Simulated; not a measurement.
# LaBi (P6_3/mmc, relaxed from a wurtzite start): response to moved atoms and strain, part 2 of 2

How does LaBi (P6_3/mmc, relaxed from a wurtzite start) push back when it is distorted? Each run changes the relaxed cell in one way. This structure was made by substitution into a known type, so it needn't be the compound's stable form.

DFT PBE, scalar-relativistic, plane waves, PAW. Earlier steps stand in the parts before.

## Step 4: Strain e5 = +0.02, atoms carried along

Input file input.yaml:

```yaml
crystal:
  lattice:
    - [5.6561181005, 0.0, 0.056561181]
    - [-2.8280590502, 4.8983419618, -0.0282805905]
    - [0.0659018525, 0.0, 6.5901852512]
  atoms:
    - { symbol: La, position: [0.6666666667, 0.3333333333, 0.0626] }
    - { symbol: La, position: [0.3333333333, 0.6666666667, 0.5626] }
    - { symbol: Bi, position: [0.6666666667, 0.3333333333, 0.5626] }
    - { symbol: Bi, position: [0.3333333333, 0.6666666667, 0.0626] }
basis:
  ecutwfc: 420
  ecutrho_ratio: 4
kpoints:
  mp_grid: { grid: [8, 8, 4] }
hamiltonian:
  xc: pbe
scf:
  occupations: { method: gaussian, width: 0.05 }
output:
  forces: true
  stress: true
  eigenvalues: true
```

On the command line:

```
dft run input.yaml --threads 2 --pin off --max-ram 2662MiB --backend cpu --events-out ev --progress --plain --runs-dir out
```

Output (excerpt; [...] marks lines left out):

```text
Warning: RAYON_NUM_THREADS=2 ignored (pool sized by the plan → 2); use --threads N
[...]
Pseudopotentials: kind: paw
Pseudopotential: La, paw, valence charge 11, recommended cutoff 420 eV (normal), La.paw
Pseudopotential: Bi, paw, valence charge 15, recommended cutoff 420 eV (normal), Bi.paw
Functional definition: PBE
[...]
Crystal: 4 atoms, lattice volume = 182.567 Å³
Basis set: ecut = 420 eV, 3583 PW (Γ), exchange–correlation on 80×80×90 points (8 copies of the dense FFT grid, shifted against one another)
Bands: 32, of which v1, the nominal top of the filled ones, is band 26 counted from 1 (25 counted from 0)
Symmetry: 4 space group operations
Space group: C2/c (ITA 15), of the structure as read, at distance tolerance 5.7e-5 Å
k-points: 78 of 256
[...]
SCF iter   1: F=—  HF=-37296.565040 eV  |F-HF|=—  |Δ(HF+E_count)|=         —  Δρ=2.01e-3  dr2=1.17e-2  ethr=1.77e-3  ⟨swp⟩=6.8  Hψ=11036  notcnv=0
[...]
SCF iter   7: F=-37296.565239 eV  HF=-37296.565239 eV  |F-HF|=5.58e-8  |Δ(HF+E_count)|=   8.31e-7  Δρ=3.24e-6  dr2=2.92e-8  ethr=1.92e-10  ⟨swp⟩=16.8  Hψ=15841  notcnv=0
[...]
SCF converged after 7 iterations
Free energy (F): -37296.565239 eV
[...]
E sigma→0 (E₀):  -37296.565021 eV
Entropy (-TS):   -0.000437 eV (-0.109 meV/atom)
Fermi energy:    7.439599 eV
[...]
--- Forces (eV/Å), atoms counted from 1 ---
  atom   1  La    -0.00000000    -0.00134017    -0.00000000
  atom   2  La     0.00000000     0.00134017     0.00000000
  atom   3  Bi    -0.00000000    -0.00070179    -0.00000000
  atom   4  Bi     0.00000000     0.00070179     0.00000000
[...]
--- Stress (GPa, compression-positive) ---
        0.019976      -0.000000      -0.246276
       -0.000000       0.019664       0.000000
       -0.246275       0.000000      -0.000476
  P = ⅓ Tr σ = 0.0131 GPa (0.131 kbar)
--- Band table (eV; the first three rows and the last of 78) ---
[...]
```

It took 13 s on 2 threads of Arm Neoverse V2, shared host; peak memory 0.66 GiB.

In short: volume 45.642 Å³/atom, pressure 0.01 GPa, a metal on this mesh.

## Step 5: Strain e3 = +0.03, atoms carried along

input.yaml, as its differences from that of step 4:

```diff
@@ -2,5 +2,5 @@
   lattice:
-    - [5.6561181005, 0.0, 0.056561181]
-    - [-2.8280590502, 4.8983419618, -0.0282805905]
-    - [0.0659018525, 0.0, 6.5901852512]
+    - [5.6561181005, 0.0, 0.0]
+    - [-2.8280590502, 4.8983419618, 0.0]
+    - [0.0, 0.0, 6.7878908087]
   atoms:
```

On the command line:

```
dft run input.yaml --threads 2 --pin off --max-ram 2662MiB --backend cpu --events-out ev --progress --plain --runs-dir out
```

Output (excerpt; [...] marks lines left out):

```text
Warning: RAYON_NUM_THREADS=2 ignored (pool sized by the plan → 2); use --threads N
[...]
[... 4 set-up lines as earlier in the session ...]
[...]
Crystal: 4 atoms, lattice volume = 188.063 Å³
Basis set: ecut = 420 eV, 3659 PW (Γ), exchange–correlation on 80×80×96 points (8 copies of the dense FFT grid, shifted against one another)
Bands: 32, of which v1, the nominal top of the filled ones, is band 26 counted from 1 (25 counted from 0)
Symmetry: 24 space group operations
Space group: P63/mmc (ITA 194), of the structure as read, at distance tolerance 5.7e-5 Å
k-points: 30 of 256
[...]
SCF iter   1: F=—  HF=-37296.518721 eV  |F-HF|=—  |Δ(HF+E_count)|=         —  Δρ=1.92e-3  dr2=1.02e-2  ethr=1.77e-3  ⟨swp⟩=6.6  Hψ=4223  notcnv=0
[...]
SCF iter   7: F=-37296.520040 eV  HF=-37296.520040 eV  |F-HF|=4.84e-8  |Δ(HF+E_count)|=   7.74e-7  Δρ=3.26e-6  dr2=2.75e-8  ethr=1.92e-10  ⟨swp⟩=15.9  Hψ=6110  notcnv=0
[...]
SCF converged after 7 iterations
Free energy (F): -37296.520040 eV
[...]
E sigma→0 (E₀):  -37296.519934 eV
Entropy (-TS):   -0.000213 eV (-0.053 meV/atom)
Fermi energy:    7.148205 eV
[...]
--- Forces (eV/Å), atoms counted from 1 ---
  atom   1  La    -0.00000000    -0.00000000     0.00000000
  atom   2  La     0.00000000     0.00000000    -0.00000000
  atom   3  Bi    -0.00000000    -0.00000000    -0.00000000
  atom   4  Bi    -0.00000000     0.00000000     0.00000000
[...]
--- Stress (GPa, compression-positive) ---
       -0.301073       0.000000      -0.000000
        0.000000      -0.301073      -0.000000
       -0.000000      -0.000000      -2.633633
  P = ⅓ Tr σ = -1.0786 GPa (-10.786 kbar)
--- Band table (eV; the first three rows and the last of 30) ---
[...]
```

It took 5.1 s on 2 threads of Arm Neoverse V2, shared host; peak memory 0.52 GiB.

Read off: volume 47.016 Å³/atom, pressure -1.08 GPa, gap on the mesh 0.09 eV.

## Step 6: All atoms moved at random (σ = 0.03 Å), cell strained at random (1 %)

Input file input.yaml:

```yaml
crystal:
  lattice:
    - [5.7623195863, 0.0211340011, 0.0511960903]
    - [-2.8628572112, 4.8735269337, -0.0285543298]
    - [0.0596507557, -0.0039773589, 6.6038309937]
  atoms:
    - { symbol: La, position: [0.6796276498, 0.3276343829, 0.0598761793] }
    - { symbol: La, position: [0.3323491218, 0.671763881, 0.5653846678] }
    - { symbol: Bi, position: [0.6577671863, 0.3320825867, 0.557662263] }
    - { symbol: Bi, position: [0.3302560422, 0.6685191495, 0.0674768898] }
basis:
  ecutwfc: 420
  ecutrho_ratio: 4
kpoints:
  mp_grid: { grid: [8, 8, 4] }
hamiltonian:
  xc: pbe
scf:
  occupations: { method: gaussian, width: 0.05 }
output:
  forces: true
  stress: true
  eigenvalues: true
```

On the command line:

```
dft run input.yaml --threads 2 --pin off --max-ram 2662MiB --backend cpu --events-out ev --progress --plain --runs-dir out
```

Output (excerpt; [...] marks lines left out):

```text
Warning: RAYON_NUM_THREADS=2 ignored (pool sized by the plan → 2); use --threads N
[...]
[... 4 set-up lines as earlier in the session ...]
[...]
Crystal: 4 atoms, lattice volume = 185.839 Å³
Basis set: ecut = 420 eV, 3651 PW (Γ), exchange–correlation on 80×80×90 points (8 copies of the dense FFT grid, shifted against one another)
Bands: 32, of which v1, the nominal top of the filled ones, is band 26 counted from 1 (25 counted from 0)
Symmetry: 1 space group operations
Space group: P1 (ITA 1), of the structure as read, at distance tolerance 5.7e-5 Å
k-points: 132 of 256 (time reversal used)
[...]
SCF iter   1: F=—  HF=-37296.518619 eV  |F-HF|=—  |Δ(HF+E_count)|=         —  Δρ=2.03e-3  dr2=1.19e-2  ethr=1.77e-3  ⟨swp⟩=6.9  Hψ=18794  notcnv=0
[...]
SCF iter   8: F=-37296.518606 eV  HF=-37296.518606 eV  |F-HF|=1.74e-8  |Δ(HF+E_count)|=   7.00e-8  Δρ=2.17e-6  dr2=1.39e-8  ethr=1.92e-10  ⟨swp⟩=16.8  Hψ=24091  notcnv=0
[...]
SCF converged after 8 iterations
Free energy (F): -37296.518606 eV
[...]
E sigma→0 (E₀):  -37296.518452 eV
Entropy (-TS):   -0.000308 eV (-0.077 meV/atom)
Fermi energy:    7.269568 eV
[...]
--- Forces (eV/Å), atoms counted from 1 ---
  atom   1  La    -0.35289990     0.23567872     0.00390193
  atom   2  La    -0.04276764    -0.24672926    -0.01844185
  atom   3  Bi     0.15356060     0.19882612     0.10434943
  atom   4  Bi     0.24213491    -0.18777741    -0.08980901
[...]
--- Stress (GPa, compression-positive) ---
       -1.167711       0.275912      -0.219495
        0.275912       0.145931       0.003793
       -0.219495       0.003793      -0.389600
  P = ⅓ Tr σ = -0.4705 GPa (-4.705 kbar)
--- Band table (eV; the first three rows and the last of 132) ---
[...]
```

Run time: 34 s. Hardware: 2 threads of Arm Neoverse V2, shared host; peak memory 0.81 GiB.

This gives: volume 46.460 Å³/atom, pressure -0.47 GPa, mesh gap 0.05 eV.

Forces on the atoms, as numbers:

```
atom  x (eV/Å)  y (eV/Å)  z (eV/Å)
 La1    -0.353     0.236     0.004
 La2    -0.043    -0.247    -0.018
 Bi3     0.154     0.199     0.104
 Bi4     0.242    -0.188    -0.090
```

## Step 7: All atoms moved at random (σ = 0.1 Å), cell strained at random (1 %)

Input file input.yaml:

```yaml
crystal:
  lattice:
    - [5.6740596761, -0.0264722116, -0.0489161492]
    - [-2.8599554458, 4.9436663888, 0.0526798583]
    - [-0.0569942988, 0.0379693341, 6.5975377874]
  atoms:
    - { symbol: La, position: [0.6477856959, 0.3260889647, 0.0364845723] }
    - { symbol: La, position: [0.3608862411, 0.6562137247, 0.5501612918] }
    - { symbol: Bi, position: [0.6638439261, 0.3443774061, 0.5898623612] }
    - { symbol: Bi, position: [0.3274841369, 0.6733199046, 0.0738917746] }
basis:
  ecutwfc: 420
  ecutrho_ratio: 4
kpoints:
  mp_grid: { grid: [8, 8, 4] }
hamiltonian:
  xc: pbe
scf:
  occupations: { method: gaussian, width: 0.05 }
output:
  forces: true
  stress: true
  eigenvalues: true
```

On the command line:

```
dft run input.yaml --threads 2 --pin off --max-ram 2662MiB --backend cpu --events-out ev --progress --plain --runs-dir out
```

Output (excerpt; [...] marks lines left out):

```text
Warning: RAYON_NUM_THREADS=2 ignored (pool sized by the plan → 2); use --threads N
[...]
[... 4 set-up lines as earlier in the session ...]
[...]
Crystal: 4 atoms, lattice volume = 184.546 Å³
Basis set: ecut = 420 eV, 3631 PW (Γ), exchange–correlation on 80×80×90 points (8 copies of the dense FFT grid, shifted against one another)
Bands: 32, of which v1, the nominal top of the filled ones, is band 26 counted from 1 (25 counted from 0)
[... 2 set-up lines as earlier in the session ...]
k-points: 132 of 256 (time reversal used)
[...]
SCF iter   1: F=—  HF=-37296.119617 eV  |F-HF|=—  |Δ(HF+E_count)|=         —  Δρ=2.22e-3  dr2=1.48e-2  ethr=1.77e-3  ⟨swp⟩=7.0  Hψ=19754  notcnv=0
[...]
SCF iter   8: F=-37296.119440 eV  HF=-37296.119440 eV  |F-HF|=1.37e-8  |Δ(HF+E_count)|=   2.37e-7  Δρ=2.78e-6  dr2=1.93e-8  ethr=1.92e-10  ⟨swp⟩=17.5  Hψ=24259  notcnv=0
[...]
SCF converged after 8 iterations
Free energy (F): -37296.119440 eV
[...]
E sigma→0 (E₀):  -37296.119440 eV
Fermi energy:    7.413912 eV
[...]
--- Forces (eV/Å), atoms counted from 1 ---
  atom   1  La     0.18187863     0.17835580     1.74761674
  atom   2  La    -1.11033718     0.56125835     0.48045078
  atom   3  Bi     0.87923625    -0.50686785    -1.66978221
  atom   4  Bi     0.04925086    -0.23276904    -0.55830992
[...]
--- Stress (GPa, compression-positive) ---
        0.193090      -1.284772       0.554598
       -1.284772      -0.412148      -0.497668
        0.554597      -0.497668       2.936444
  P = ⅓ Tr σ = 0.9058 GPa (9.058 kbar)
--- Band table (eV; the first three rows and the last of 132) ---
[...]
```

It took 37 s on 2 threads of Arm Neoverse V2, shared host; peak memory 0.82 GiB.

Read off: volume 46.137 Å³/atom, pressure 0.91 GPa, mesh gap 0.65 eV.

Forces on the atoms, as numbers:

```
atom  x (eV/Å)  y (eV/Å)  z (eV/Å)
 La1     0.182     0.178     1.748
 La2    -1.110     0.561     0.480
 Bi3     0.879    -0.507    -1.670
 Bi4     0.049    -0.233    -0.558
```

## Step 8: The distortions side by side

What follows sums up all 2 parts.

| change | change of free energy (meV/atom) | largest force (eV/Å) | largest change of stress (GPa) |
| --- | --- | --- | --- |
| atom 4 (Bi) moved 0.2 Å along x | 18.58 | 0.777 | 1.01 |
| atom 2 (La) moved 0.05 Å along y | 1.32 | 0.215 | 0.29 |
| strain e5 = +0.02, atoms carried along | 0.70 | 0.001 | 0.25 |
| strain e3 = +0.03, atoms carried along | 12.00 | 0.000 | 2.63 |
| all atoms moved at random (σ = 0.03 Å), cell strained at random (1 %) | 12.36 | 0.424 | 1.19 |
| all atoms moved at random (σ = 0.1 Å), cell strained at random (1 %) | 112.15 | 1.954 | 2.94 |

Moving atom 4 by 0.20 Å meets a restoring force of 0.762 eV/Å along the move, a force constant of about 3.8 eV/Å². Moving atom 2 by 0.05 Å meets a restoring force of 0.215 eV/Å along the move, a force constant of about 4.3 eV/Å². The strain e5 = +0.02 changes that stress component by -0.25 GPa (compression positive), a ratio of 12 GPa; that is a secant over a finite strain with the atoms carried along, not the elastic constant. The strain e3 = +0.03 changes that stress component by -2.63 GPa (compression positive), a ratio of 88 GPa; that is a secant over a finite strain with the atoms carried along, not the elastic constant. No change lowers the energy by more than 0.5 meV/atom; other distortions weren't tried. Spin–orbit coupling is left out, though the cell holds Bi; in elements this heavy it can shift levels and gaps by tenths of an eV.
